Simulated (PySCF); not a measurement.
# From one method to the next for I2

Aim: see what other levels and later steps give for I2.

Method: each script names its method and basis; program: PySCF 2.14.0.

5 further runs of the same task are left out: 3 for a known fault of the program, 2 that didn't finish.

## (1) The system as given

I2: 2 atoms, charge 0, spin multiplicity 1.

Bond lengths: I1–I2 3.013 Å.

## (2) Base script

File input.py:

```python
from pyscf import gto, scf

mol = gto.M(
    atom='I 0 0 0; I 0 0 3.013',
    basis='def2-svp',
    ecp={'I': 'def2-svp'},
    charge=0,
    spin=0,
    verbose=3,
)
mf = scf.RHF(mol)
mf.kernel()
mf.dip_moment()
print('orbital energies (hartree):', mf.mo_energy[..., max(0, mol.nelec[1]-3):mol.nelec[0]+3].round(4))
```

On the command line:

```console
> OMP_NUM_THREADS=1 python input.py
```

Log:

```text
converged SCF energy = -593.300560039435
Dipole moment(X, Y, Z, Debye): -0.00000, -0.00000, -0.00000
orbital energies (hartree): [-0.4216 -0.376  -0.376  -0.0735  0.3867  0.4502]
```

It took 0.86 s on 1 thread of Arm Neoverse V2, shared host; peak memory 0.11 GiB.

In short: E(SCF) = -593.300560 Eh, μ = 0.00 D.

The bond length is a typed value, not an optimised one.

## (3) B3lyp (RKS)

Run 1 changes functional: none (Hartree–Fock) → b3lyp; SCF type: RHF → RKS; step after the SCF: none → analyze.

input.py, as its differences from that of step 2:

```diff
@@ -1,2 +1,2 @@
-from pyscf import gto, scf
+from pyscf import gto, dft
 
@@ -10,4 +10,5 @@
 )
-mf = scf.RHF(mol)
+mf = dft.RKS(mol, xc='b3lyp')
 mf.kernel()
+mf.mulliken_pop()
 mf.dip_moment()
```

On the command line:

```console
> OMP_NUM_THREADS=1 python input.py
```

Log:

```text
converged SCF energy = -595.590762941133
 ** Mulliken pop  **
pop of  0 I 4s            1.82831
pop of  0 I 5s            0.22349
pop of  0 I 6s            1.38739
pop of  0 I 7s            0.54985
pop of  0 I 4px           0.96958
pop of  0 I 4py           0.96958
pop of  0 I 4pz           1.00287
pop of  0 I 5px           1.05082
pop of  0 I 5py           1.05082
pop of  0 I 5pz           1.00731
pop of  0 I 6px           0.99894
pop of  0 I 6py           0.99894
pop of  0 I 6pz           0.50834
pop of  0 I 7px           0.97706
pop of  0 I 7py           0.97706
pop of  0 I 7pz           0.48000
pop of  0 I 4dxy          1.96055
pop of  0 I 4dyz          1.95981
pop of  0 I 4dz^2         1.95923
pop of  0 I 4dxz          1.95981
pop of  0 I 4dx2-y2       1.96055
pop of  0 I 5dxy          0.03945
pop of  0 I 5dyz          0.04379
pop of  0 I 5dz^2         0.05320
pop of  0 I 5dxz          0.04379
pop of  0 I 5dx2-y2       0.03945
pop of  1 I 4s            1.82831
pop of  1 I 5s            0.22349
pop of  1 I 6s            1.38739
pop of  1 I 7s            0.54985
pop of  1 I 4px           0.96958
pop of  1 I 4py           0.96958
pop of  1 I 4pz           1.00287
pop of  1 I 5px           1.05082
pop of  1 I 5py           1.05082
pop of  1 I 5pz           1.00731
pop of  1 I 6px           0.99894
pop of  1 I 6py           0.99894
pop of  1 I 6pz           0.50834
pop of  1 I 7px           0.97706
pop of  1 I 7py           0.97706
pop of  1 I 7pz           0.48000
pop of  1 I 4dxy          1.96055
pop of  1 I 4dyz          1.95981
pop of  1 I 4dz^2         1.95923
pop of  1 I 4dxz          1.95981
pop of  1 I 4dx2-y2       1.96055
pop of  1 I 5dxy          0.03945
pop of  1 I 5dyz          0.04379
pop of  1 I 5dz^2         0.05320
pop of  1 I 5dxz          0.04379
pop of  1 I 5dx2-y2       0.03945
 ** Mulliken atomic charges  **
charge of    0I =      0.00000
charge of    1I =     -0.00000
Dipole moment(X, Y, Z, Debye): -0.00000,  0.00000, -0.00000
orbital energies (hartree): [-0.306  -0.27   -0.27   -0.1881  0.2223  0.2806]
```

It took 2.2 s on 1 thread of Arm Neoverse V2, shared host; peak memory 0.21 GiB.

This run: E(SCF) = -595.590763 Eh, μ = 0.00 D.

## (4) CASSCF

Run 2 changes step after the SCF: none → casscf; active space: none → 2 electrons in 4 orbitals.

input.py, as its differences from that of step 2:

```diff
@@ -1,2 +1,2 @@
-from pyscf import gto, scf
+from pyscf import gto, scf, mcscf
 
@@ -12,2 +12,5 @@
 mf.kernel()
+mc = mcscf.CASSCF(mf, 4, 2)
+mc.kernel()
+mc.analyze()
 mf.dip_moment()
```

On the command line:

```console
> OMP_NUM_THREADS=1 python input.py
```

Log:

```text
converged SCF energy = -593.300560039435
CASSCF energy = -593.329852406452
CASCI E = -593.329852406452  E(CI) = -1.20385595591904  S^2 = 0.0000000
Dipole moment(X, Y, Z, Debye): -0.00000, -0.00000, -0.00000
orbital energies (hartree): [-0.4216 -0.376  -0.376  -0.0735  0.3867  0.4502]
```

Run time: 13 s. Hardware: 1 thread of Arm Neoverse V2, shared host.

Result: E(SCF) = -593.300560 Eh (no change), E(CAS) − E(SCF) = -0.02929 Eh, μ = 0.00 D (of the SCF density).

## (5) MP2

Run 3 changes step after the SCF: none → mp2; frozen orbitals: none → 8.

input.py, as its differences from that of step 2:

```diff
@@ -1,2 +1,2 @@
-from pyscf import gto, scf
+from pyscf import gto, scf, mp
 
@@ -12,2 +12,3 @@
 mf.kernel()
+mp.MP2(mf, frozen=8).kernel()
 mf.dip_moment()
```

On the command line:

```console
> OMP_NUM_THREADS=1 python input.py
```

Log:

```text
converged SCF energy = -593.300560039435
E(RMP2) = -593.537372412156  E_corr = -0.236812372721349
E(SCS-RMP2) = -593.524494150915  E_corr = -0.223934111479546
Dipole moment(X, Y, Z, Debye): -0.00000, -0.00000, -0.00000
orbital energies (hartree): [-0.4216 -0.376  -0.376  -0.0735  0.3867  0.4502]
```

It took 0.92 s on 1 thread of Arm Neoverse V2, shared host.

This run: E(SCF) = -593.300560 Eh (no change), E(MP2) − E(SCF) = -0.23681 Eh, μ = 0.00 D (of the SCF density).

## (6) B3lyp5 (RKS)

Run 4 changes functional: none (Hartree–Fock) → b3lyp5; SCF type: RHF → RKS; step after the SCF: none → analyze.

input.py, as its differences from that of step 2:

```diff
@@ -1,2 +1,2 @@
-from pyscf import gto, scf
+from pyscf import gto, dft
 
@@ -10,4 +10,5 @@
 )
-mf = scf.RHF(mol)
+mf = dft.RKS(mol, xc='b3lyp5')
 mf.kernel()
+mf.mulliken_pop()
 mf.dip_moment()
```

On the command line:

```console
> OMP_NUM_THREADS=1 python input.py
```

Log:

```text
converged SCF energy = -595.401916044523
 ** Mulliken pop  **
pop of  0 I 4s            1.82831
pop of  0 I 5s            0.22348
pop of  0 I 6s            1.38704
pop of  0 I 7s            0.55020
pop of  0 I 4px           0.96962
pop of  0 I 4py           0.96962
pop of  0 I 4pz           1.00288
pop of  0 I 5px           1.05077
pop of  0 I 5py           1.05077
pop of  0 I 5pz           1.00730
pop of  0 I 6px           0.99827
pop of  0 I 6py           0.99827
pop of  0 I 6pz           0.50808
pop of  0 I 7px           0.97774
pop of  0 I 7py           0.97774
pop of  0 I 7pz           0.48029
pop of  0 I 4dxy          1.96054
pop of  0 I 4dyz          1.95980
pop of  0 I 4dz^2         1.95922
pop of  0 I 4dxz          1.95980
pop of  0 I 4dx2-y2       1.96054
pop of  0 I 5dxy          0.03946
pop of  0 I 5dyz          0.04380
pop of  0 I 5dz^2         0.05320
pop of  0 I 5dxz          0.04380
pop of  0 I 5dx2-y2       0.03946
pop of  1 I 4s            1.82831
pop of  1 I 5s            0.22348
pop of  1 I 6s            1.38704
pop of  1 I 7s            0.55020
pop of  1 I 4px           0.96962
pop of  1 I 4py           0.96962
pop of  1 I 4pz           1.00288
pop of  1 I 5px           1.05077
pop of  1 I 5py           1.05077
pop of  1 I 5pz           1.00730
pop of  1 I 6px           0.99827
pop of  1 I 6py           0.99827
pop of  1 I 6pz           0.50808
pop of  1 I 7px           0.97774
pop of  1 I 7py           0.97774
pop of  1 I 7pz           0.48029
pop of  1 I 4dxy          1.96054
pop of  1 I 4dyz          1.95980
pop of  1 I 4dz^2         1.95922
pop of  1 I 4dxz          1.95980
pop of  1 I 4dx2-y2       1.96054
pop of  1 I 5dxy          0.03946
pop of  1 I 5dyz          0.04380
pop of  1 I 5dz^2         0.05320
pop of  1 I 5dxz          0.04380
pop of  1 I 5dx2-y2       0.03946
 ** Mulliken atomic charges  **
charge of    0I =      0.00000
charge of    1I =     -0.00000
Dipole moment(X, Y, Z, Debye): -0.00000,  0.00000, -0.00000
orbital energies (hartree): [-0.3027 -0.2667 -0.2667 -0.1847  0.2255  0.2839]
```

Wall time 2.1 s (1 thread of Arm Neoverse V2, shared host).

Outcome: E(SCF) = -595.401916 Eh, μ = 0.00 D.

## (7) Side by side

```
         run  E(SCF) (hartree)  from base (eV)                           after the SCF
        base       -593.300560               0                                     n/a
 b3lyp (RKS)       -595.590763  not comparable                                     n/a
      CASSCF       -593.300560          0.0000            CASSCF correlation -0.797 eV
         MP2       -593.300560          0.0000  MP2 correlation -6.444 eV, core frozen
b3lyp5 (RKS)       -595.401916  not comparable                                     n/a
```

Wall time on 1 thread of Arm Neoverse V2, shared host, start-up included: base 0.86 s; b3lyp (RKS) 2.2 s; CASSCF 13 s; MP2 0.92 s; b3lyp5 (RKS) 2.1 s.

In words: A lower total energy from another functional means nothing by itself. The dearest run is “CASSCF”, at 13 s against 0.86 s.
